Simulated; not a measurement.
# SnW: a trial structure relaxed, part 2 of 3

Where does SnW go from the start given, TlF type (Pbcm, No. 57)?

DFT PBE, scalar-relativistic, plane waves, PAW.

### Step 3. A loose first relaxation

input.yaml

```yaml
crystal:
  lattice:
    - [6.11094865, 0.0, 0.0]
    - [0.0, 5.5024563388, 0.0]
    - [0.0, 0.0, 5.1960848311]
  atoms:
    - { symbol: Sn, position: [0.255, 0.0096, 0.25] }
    - { symbol: Sn, position: [0.745, 0.9904, 0.75] }
    - { symbol: Sn, position: [0.255, 0.4904, 0.75] }
    - { symbol: Sn, position: [0.745, 0.5096, 0.25] }
    - { symbol: W, position: [0.8593, 0.0628, 0.25] }
    - { symbol: W, position: [0.1407, 0.9372, 0.75] }
    - { symbol: W, position: [0.8593, 0.4372, 0.75] }
    - { symbol: W, position: [0.1407, 0.5628, 0.25] }
basis:
  ecutwfc: 420
kpoints:
  mp_grid: { grid: [4, 4, 4] }
hamiltonian:
  xc: pbe
scf:
  occupations: { method: gaussian, width: 0.1 }
  lower_state_search: "off"
output:
  forces: true
  stress: true
  eigenvalues: true
relax:
  adjacent_minimum: "off"
  f_tol: 0.04
  max_steps: 70
  cell: { stress_tol: 0.4 }
```

The log of the run:

```text
Warning: RAYON_NUM_THREADS=1 ignored (pool sized by the plan → 1); use --threads N
Engine: dft, aarch64-unknown-linux-gnu
Pseudopotentials: kind: paw
Pseudopotential: Sn, paw, valence charge 14, recommended cutoff 420 eV (normal), Sn.paw
Pseudopotential: W, paw, valence charge 14, recommended cutoff 420 eV (normal), W.paw
Functional definition: PBE
  parameter kappa = 0.804
  parameter beta = 0.06672455060314922
  exchange = pbe_x(kappa = kappa, mu = beta*pi^2/3)
  correlation = pbe_c(beta = beta)
Crystal: 8 atoms, lattice volume = 174.720 Å³
Basis set: ecut = 420 eV, 3431 PW (Γ), exchange–correlation on 90×80×72 points (8 copies of the dense FFT grid, shifted against one another)
Bands: 68, of which v1, the nominal top of the filled ones, is band 56 counted from 1 (55 counted from 0)
Symmetry: 8 space group operations
Space group: Pbcm (ITA 57), of the structure as read, at distance tolerance 5.6e-5 Å
k-points: 27 of 64
Non-local potential: Sn, projectors of the file, l = 0: 2, l = 1: 2, l = 2: 2, l = 3: 2
Non-local potential: W, projectors of the file, l = 0: 3, l = 1: 2, l = 2: 2, l = 3: 1
PAW form: soft (Blöchl's): semilocal exchange-correlation on the pseudo side does not see the compensation charge
PAW one-centre angular grid: Sn, 590 points (default); XC on 64 Gauss nodes
PAW one-centre angular grid: W, 590 points (default); XC on 64 Gauss nodes
Initial density: superposition of atomic densities (neutral atoms: chi_scale 0, normalization atom), corrected by the library's trained network
Initial wavefunctions: pseudopotential atomic-orbital guess
Functional: x = pbe(κ = 0.804, μ = 0.2195149727645171), c = pbe(β = 0.06672455060314922)
SCF iter   1: F=—  HF=-65623.636688 eV  |F-HF|=—  |Δ(HF+E_count)|=         —  Δρ=6.28e-3  dr2=3.67e-2  ethr=1.77e-3  ⟨swp⟩=6.2  Hψ=6842  notcnv=0
preconditioner: auto → Kerker (q_TF=auto, 2.533 Å⁻¹)  [metal: Δε(μ)=0.025 eV  Ē_g=14.031 eV  σ=0.100 eV  W_gap=0.14  n_scr=44 (ndim 8)  ℏωp=25.1 eV  f_vac=0.000  D(μ)=10.14/eV (n_scr^D=90)]
SCF iter   2: F=—  HF=-65623.637915 eV  |F-HF|=—  |Δ(HF+E_count)|=   1.23e-3  Δρ=3.46e-3  dr2=1.18e-2  ethr=3.28e-5  ⟨swp⟩=2.1  Hψ=2442  notcnv=0
SCF iter   3: F=—  HF=-65623.638973 eV  |F-HF|=—  |Δ(HF+E_count)|=   1.06e-3  Δρ=4.53e-4  dr2=3.36e-4  ethr=1.05e-5  ⟨swp⟩=2.0  Hψ=2238  notcnv=0
SCF iter   4: F=—  HF=-65623.639060 eV  |F-HF|=—  |Δ(HF+E_count)|=   8.71e-5  Δρ=1.30e-4  dr2=3.57e-5  ethr=3.00e-7  ⟨swp⟩=2.1  Hψ=2826  notcnv=0
SCF iter   5: F=—  HF=-65623.639028 eV  |F-HF|=—  |Δ(HF+E_count)|=   3.24e-5  Δρ=5.39e-5  dr2=7.10e-6  ethr=3.19e-8  ⟨swp⟩=2.0  Hψ=2772  notcnv=0
SCF iter   6: F=—  HF=-65623.639030 eV  |F-HF|=—  |Δ(HF+E_count)|=   2.00e-6  Δρ=1.30e-5  dr2=5.57e-7  ethr=6.34e-9  ⟨swp⟩=2.0  Hψ=2170  notcnv=0
SCF iter   7: F=-65623.639030 eV  HF=-65623.639030 eV  |F-HF|=2.09e-8  |Δ(HF+E_count)|=   7.42e-8  Δρ=4.11e-6  dr2=6.06e-8  ethr=8.93e-11  ⟨swp⟩=9.7  Hψ=7507  notcnv=0
SCF 1 converged in 7 iterations: F = -65623.639030 eV  dr2 = 6.06e-8
relax step   1: F+E_penalty+E_count = -65623.63902975 eV  Δ(F+E_penalty+E_count) = +0.000e0 eV  max|allowed force component| = 5.767e0 eV/Å  Δτ_max = 0.0000 Å  P = +12.269 GPa  Ω = 174.720 Å³  (7 SCF iters, dr2 threshold 1.00e-7 eV, accepted)
[... from here on, the SCF cycles and remarks between the steps are left out ...]
relax step   2: F+E_penalty+E_count = -65627.33746003 eV  Δ(F+E_penalty+E_count) = -3.698e0 eV  max|allowed force component| = 2.135e0 eV/Å  Δτ_max = 0.1902 Å  P = -4.681 GPa  Ω = 178.065 Å³  energy of the carried Pulay correction = -1.743e-3 eV  (7 SCF iters, dr2 threshold 8.00e-7 eV, accepted)
relax step   3: F+E_penalty+E_count = -65629.94963668 eV  Δ(F+E_penalty+E_count) = -2.612e0 eV  max|allowed force component| = 1.807e0 eV/Å  Δτ_max = 0.1997 Å  P = -3.740 GPa  Ω = 164.317 Å³  energy of the carried Pulay correction = +5.640e-3 eV  (7 SCF iters, dr2 threshold 8.00e-7 eV, accepted)
relax step   4: F+E_penalty+E_count = -65631.45353118 eV  Δ(F+E_penalty+E_count) = -1.504e0 eV  max|allowed force component| = 6.828e-1 eV/Å  Δτ_max = 0.1944 Å  P = +1.411 GPa  Ω = 153.130 Å³  energy of the carried Pulay correction = +1.211e-2 eV  (7 SCF iters, dr2 threshold 8.00e-7 eV, accepted)
relax step   5: F+E_penalty+E_count = -65632.41775048 eV  Δ(F+E_penalty+E_count) = -9.642e-1 eV  max|allowed force component| = 6.284e-1 eV/Å  Δτ_max = 0.2000 Å  P = +0.347 GPa  Ω = 153.200 Å³  energy of the carried Pulay correction = +1.206e-2 eV  (7 SCF iters, dr2 threshold 8.00e-7 eV, accepted)
relax step   6: F+E_penalty+E_count = -65632.47865030 eV  Δ(F+E_penalty+E_count) = -6.090e-2 eV  max|allowed force component| = 6.917e-1 eV/Å  Δτ_max = 0.1955 Å  P = -1.922 GPa  Ω = 156.251 Å³  energy of the carried Pulay correction = +1.026e-2 eV  (6 SCF iters, dr2 threshold 8.00e-7 eV, accepted)
relax step   7: F+E_penalty+E_count = -65632.67630563 eV  Δ(F+E_penalty+E_count) = -1.977e-1 eV  max|allowed force component| = 1.865e-1 eV/Å  Δτ_max = 0.1051 Å  P = -0.432 GPa  Ω = 154.833 Å³  energy of the carried Pulay correction = +1.109e-2 eV  (6 SCF iters, dr2 threshold 8.00e-7 eV, accepted)
relax step   8: F+E_penalty+E_count = -65632.68754640 eV  Δ(F+E_penalty+E_count) = -1.124e-2 eV  max|allowed force component| = 1.622e-1 eV/Å  Δτ_max = 0.0141 Å  P = -0.243 GPa  Ω = 155.628 Å³  energy of the carried Pulay correction = +1.062e-2 eV  (6 SCF iters, dr2 threshold 8.00e-7 eV, accepted)
relax step   9: F+E_penalty+E_count = -65632.70834555 eV  Δ(F+E_penalty+E_count) = -2.080e-2 eV  max|allowed force component| = 4.632e-1 eV/Å  Δτ_max = 0.0803 Å  P = +2.273 GPa  Ω = 158.049 Å³  energy of the carried Pulay correction = +9.209e-3 eV  (6 SCF iters, dr2 threshold 8.00e-7 eV, accepted)
relax step  10: F+E_penalty+E_count = -65632.84587875 eV  Δ(F+E_penalty+E_count) = -1.375e-1 eV  max|allowed force component| = 3.159e-1 eV/Å  Δτ_max = 0.0421 Å  P = +0.796 GPa  Ω = 162.991 Å³  energy of the carried Pulay correction = +6.384e-3 eV  (6 SCF iters, dr2 threshold 8.00e-7 eV, accepted)
relax step  11: F+E_penalty+E_count = -65633.01634840 eV  Δ(F+E_penalty+E_count) = -1.705e-1 eV  max|allowed force component| = 1.675e-1 eV/Å  Δτ_max = 0.0223 Å  P = +0.494 GPa  Ω = 165.006 Å³  energy of the carried Pulay correction = +5.256e-3 eV  (6 SCF iters, dr2 threshold 8.00e-7 eV, accepted)
relax step  12: F+E_penalty+E_count = -65633.03310943 eV  Δ(F+E_penalty+E_count) = -1.676e-2 eV  max|allowed force component| = 6.103e-2 eV/Å  Δτ_max = 0.0168 Å  P = +0.115 GPa  Ω = 166.455 Å³  energy of the carried Pulay correction = +4.453e-3 eV  (6 SCF iters, dr2 threshold 8.00e-7 eV, accepted)
relax step  13: F+E_penalty+E_count = -65632.80672165 eV  Δ(F+E_penalty+E_count) = +2.264e-1 eV  max|allowed force component| = 1.254e0 eV/Å  Δτ_max = 0.0755 Å  P = -0.796 GPa  Ω = 161.323 Å³  energy of the carried Pulay correction = +7.328e-3 eV  (6 SCF iters, dr2 threshold 8.00e-7 eV, rejected (line search))
relax step  14: F+E_penalty+E_count = -65633.05162127 eV  Δ(F+E_penalty+E_count) = -1.851e-2 eV  max|allowed force component| = 6.105e-2 eV/Å  Δτ_max = 0.0085 Å  P = +0.648 GPa  Ω = 165.455 Å³  energy of the carried Pulay correction = +5.006e-3 eV  (8 SCF iters, accepted)
relax step  15: F+E_penalty+E_count = -65633.05352526 eV  Δ(F+E_penalty+E_count) = -1.904e-3 eV  max|allowed force component| = 2.558e-2 eV/Å  Δτ_max = 0.0080 Å  P = +0.124 GPa  Ω = 166.296 Å³  energy of the carried Pulay correction = +4.541e-3 eV  (6 SCF iters, dr2 threshold 8.00e-7 eV, accepted)
relax step  16: F+E_penalty+E_count = -65633.22741519 eV  Δ(F+E_penalty+E_count) = -1.739e-1 eV  max|allowed force component| = 2.916e-2 eV/Å  Δτ_max = 0.0000 Å  P = +1.550 GPa  Ω = 166.296 Å³  stress off target by 4.29e0 GPa  SCF on the basis re-selected at this cell (its energy is not comparable with the rows above)  (6 SCF iters)
relax step  17: F+E_penalty+E_count = -65633.32691989 eV  Δ(F+E_penalty+E_count) = -9.950e-2 eV  max|allowed force component| = 1.400e-1 eV/Å  Δτ_max = 0.0203 Å  P = +0.505 GPa  Ω = 170.000 Å³  energy of the carried Pulay correction = -1.355e-3 eV  (6 SCF iters, dr2 threshold 8.00e-7 eV, accepted)
relax step  18: F+E_penalty+E_count = -65633.37466106 eV  Δ(F+E_penalty+E_count) = -4.774e-2 eV  max|allowed force component| = 2.505e-1 eV/Å  Δτ_max = 0.0401 Å  P = +1.057 GPa  Ω = 172.880 Å³  energy of the carried Pulay correction = -2.403e-3 eV  (6 SCF iters, dr2 threshold 8.00e-7 eV, accepted)
relax step  19: F+E_penalty+E_count = -65633.38062304 eV  Δ(F+E_penalty+E_count) = -5.962e-3 eV  max|allowed force component| = 9.346e-2 eV/Å  Δτ_max = 0.0066 Å  P = -0.506 GPa  Ω = 174.612 Å³  energy of the carried Pulay correction = -3.006e-3 eV  (6 SCF iters, dr2 threshold 8.00e-7 eV, accepted)
relax step  20: F+E_penalty+E_count = -65633.38216864 eV  Δ(F+E_penalty+E_count) = -1.546e-3 eV  max|allowed force component| = 7.385e-3 eV/Å  Δτ_max = 0.0040 Å  P = +0.077 GPa  Ω = 174.170 Å³  energy of the carried Pulay correction = -2.852e-3 eV  (6 SCF iters, dr2 threshold 7.78e-7 eV, accepted)
relax step  21: F+E_penalty+E_count = -65633.38562196 eV  Δ(F+E_penalty+E_count) = -3.453e-3 eV  max|allowed force component| = 6.755e-3 eV/Å  Δτ_max = 0.0000 Å  P = +0.073 GPa  Ω = 174.170 Å³  stress off target by 1.09e-1 GPa  SCF on the basis re-selected at this cell (its energy is not comparable with the rows above)  (6 SCF iters)
basis re-selected at this cell: Δ(F+E_penalty+E_count) = -3.453e-3 eV, ΔP = -0.005 GPa vs the last step (what re-selecting the basis moved, of the pressure what is left beyond the Pulay correction that the steps carried, after the strain that the cell walked since its last selection, with what the two solves' SCF thresholds leave and, on support functions, any second-order correction that the steps lacked; it is no measure of the basis error at this ecutwfc). The dense FFT grid was sized anew with the basis: this SCF ran on 60×32×32 points, the steps before it on 54×32×32, so part of this shift can come from that change (see relax.cell in the input reference). This SCF's stress stands 1.09e-1 GPa from its target on what of the cell is left free (relax.cell.stress_tol is 4.00e-1 GPa) and its largest allowed force component is 6.76e-3 eV/Å (relax.f_tol is 4.00e-2 eV/Å): within both
SCF converged after 6 iterations
Free energy (F): -65633.385622 eV
Harris-Foulkes:  -65633.385622 eV  (|F-HF|=0.00e0)
Internal energy: -65633.352903 eV  (E = F + TS)
E sigma→0 (E₀):  -65633.369262 eV
Entropy (-TS):   -0.032719 eV (-4.090 meV/atom)
Fermi energy:    14.707528 eV
--- Per-component energies (eV) ---
  E_band       = -840.589922
  E_kinetic    = 2546.339104
  E_local      = -8108.896899  (includes V_loc(G=0)·N_el)
  E_nonlocal   = -121.155200
  E_hartree    = 4052.904390
  E_xc         = -2595.387594
  E_vxc        = -1336.336779  (∫ρ·V_xc dr)
  E_paw        = -50799.025547  (= ΣΔE_a)
  E_vpaw       = -1926.348431  (= ΣTr[D̂ρ^β])
  E_aug_tail   = -0.000221  (compensation charges beyond the density's cutoff)
  E_ewald      = -10608.130936
  E_smearing   = -0.032719  (= −TS)
  E_closure    = -0.000000  (closes the sum)
  Σ components = -65633.385622   (vs F -65633.385622, Δ=0.00e0)
--- Forces (eV/Å), atoms counted from 1 ---
  atom   1  Sn     0.00675534    -0.00083234    -0.00000000
  atom   2  Sn    -0.00675534     0.00083234     0.00000000
  atom   3  Sn     0.00675534     0.00083234    -0.00000000
  atom   4  Sn    -0.00675534    -0.00083234     0.00000000
  atom   5  W     -0.00368048     0.00208660     0.00000000
  atom   6  W      0.00368048    -0.00208660    -0.00000000
  atom   7  W     -0.00368048    -0.00208660     0.00000000
  atom   8  W      0.00368048     0.00208660    -0.00000000
  max |Σ_I F_I| component: 1.73e-18 eV/Å
--- Stress (GPa, compression-positive) ---
        0.109237      -0.000000      -0.000000
       -0.000000       0.055372      -0.000000
       -0.000000      -0.000000       0.053280
  P = ⅓ Tr σ = 0.0726 GPa (0.726 kbar)
--- Band table (eV; the first three rows and the last of 27) ---
  k-point 0: bands = ["-59.0031", "-58.9009", "-58.9009", "-58.8248", "-23.7596", "-23.7596", "-23.4650", "-23.4650", "-23.4245", "-23.1966", "-23.1966", "-23.0315", "-22.7861", "-22.7860", "-22.7577", "-22.7576", "-6.6553", "-6.6485", "-6.5741", "-6.5741", "-6.5282", "-6.5282", "-6.5256", "-6.5227", "-6.4980", "-6.4980", "-6.4527", "-6.4527", "-6.4357", "-6.4357", "-6.4243", "-6.4209", "-6.4020", "-6.4020", "-6.3242", "-6.3242", "4.1107", "5.5895", "8.2054", "9.0619", "9.0619", "10.2383", "10.9685", "11.4103", "11.4103", "11.7462", "11.7464", "12.8568", "12.8568", "13.4896", "13.4897", "13.8247", "14.1559", "14.2995", "14.2996", "15.1370", "15.4084", "15.4085", "15.5217", "15.5217", "16.2470", "17.7242", "17.7243", "17.8999", "17.9000", "17.9308", "17.9310", "18.3517"]
[... 3 lines left out ...]
--- Relaxed structure (19 steps of the walk, 18 accepted, 2 SCFs on fresh bases) ---
  F+E_penalty+E_count = -65633.38562196 eV   max|allowed force component| = 6.755e-3 eV/Å   (the final SCF, on the basis selected at the relaxed cell)
  cell:  # Å, volume = 174.1699 Å³
    - [8.32696000694974, 1.5841943747924477e-32, 5.065737826371199e-33]
    - [1.426449619973162e-32, 4.573405983599602, -8.817200015351213e-17]
    - [4.307351441733498e-33, -8.326266749175633e-17, 4.573479677687295]
  atoms:
    - { symbol: Sn, position: [0.3134960753622196, 8.106290759837479e-7, 0.25] }
    - { symbol: Sn, position: [0.6865039246377803, 0.9999991893709238, 0.7500000000000001] }
    - { symbol: Sn, position: [0.3134960753622196, 0.4999991893709241, 0.7500000000000001] }
    - { symbol: Sn, position: [0.6865039246377803, 0.500000810629076, 0.25] }
    - { symbol: W, position: [0.9199075644877553, -4.1486604310704886e-5, 0.25] }
    - { symbol: W, position: [0.08009243551224464, 1.000041486604311, 0.7500000000000001] }
    - { symbol: W, position: [0.9199075644877553, 0.5000414866043107, 0.7500000000000001] }
    - { symbol: W, position: [0.08009243551224464, 0.49995851339568936, 0.25] }
```

Wall time 6.4 min (1 thread of an Arm CPU, shared host); peak memory 0.56 GiB.

The steps of the relaxation:

| step | energy from step 1 (eV/cell) | largest force component (eV/Å) | pressure (GPa) | volume (Å³) |
| --- | --- | --- | --- | --- |
| 1 | 0.0000 | 5.7675 | 12.27 | 174.72 |
| 2 | -3.6984 | 2.1348 | -4.68 | 178.06 |
| 3 | -6.3106 | 1.8071 | -3.74 | 164.32 |
| 4 | -7.8145 | 0.6828 | 1.41 | 153.13 |
| 5 | -8.7787 | 0.6284 | 0.35 | 153.20 |
| 6 | -8.8396 | 0.6917 | -1.92 | 156.25 |
| 7 | -9.0373 | 0.1865 | -0.43 | 154.83 |
| 8 | -9.0485 | 0.1622 | -0.24 | 155.63 |
| 9 | -9.0693 | 0.4632 | 2.27 | 158.05 |
| 10 | -9.2068 | 0.3159 | 0.80 | 162.99 |
| 11 | -9.3773 | 0.1675 | 0.49 | 165.01 |
| 12 | -9.3941 | 0.0610 | 0.12 | 166.46 |
| 13 | -9.1677 | 1.2545 | -0.80 | 161.32 |
| 14 | -9.4126 | 0.0610 | 0.65 | 165.45 |
| 15 | -9.4145 | 0.0256 | 0.12 | 166.30 |
| 16 | -9.5884 | 0.0292 | 1.55 | 166.30 |
| 17 | -9.6879 | 0.1400 | 0.51 | 170.00 |
| 18 | -9.7356 | 0.2505 | 1.06 | 172.88 |
| 19 | -9.7416 | 0.0935 | -0.51 | 174.61 |
| 20 | -9.7431 | 0.0074 | 0.08 | 174.17 |
| 21 | -9.7466 | 0.0068 | 0.07 | 174.17 |

Step 1 is the start. Steps 16, 21 each repeat the geometry before them on a plane-wave basis chosen anew, so the energy can jump there without any move. The walk judges its steps with a correction for the finite basis (Pulay term) that this column leaves out, so accepted steps can climb here and lower ones be refused.

|  | before | after | change |
| --- | --- | --- | --- |
| a (Å) | 6.111 | 8.327 | +36.3 % |
| b (Å) | 5.502 | 4.573 | -16.9 % |
| c (Å) | 5.196 | 4.573 | -12.0 % |
| volume (Å³/atom) | 21.84 | 21.77 | -0.3 % |
| shortest distance (Å) | 2.436 | 2.647 | +8.7 % |
| space group (0.01 Å) | Pbcm | P4/nmm | changed |

[end of part 2 of 3]
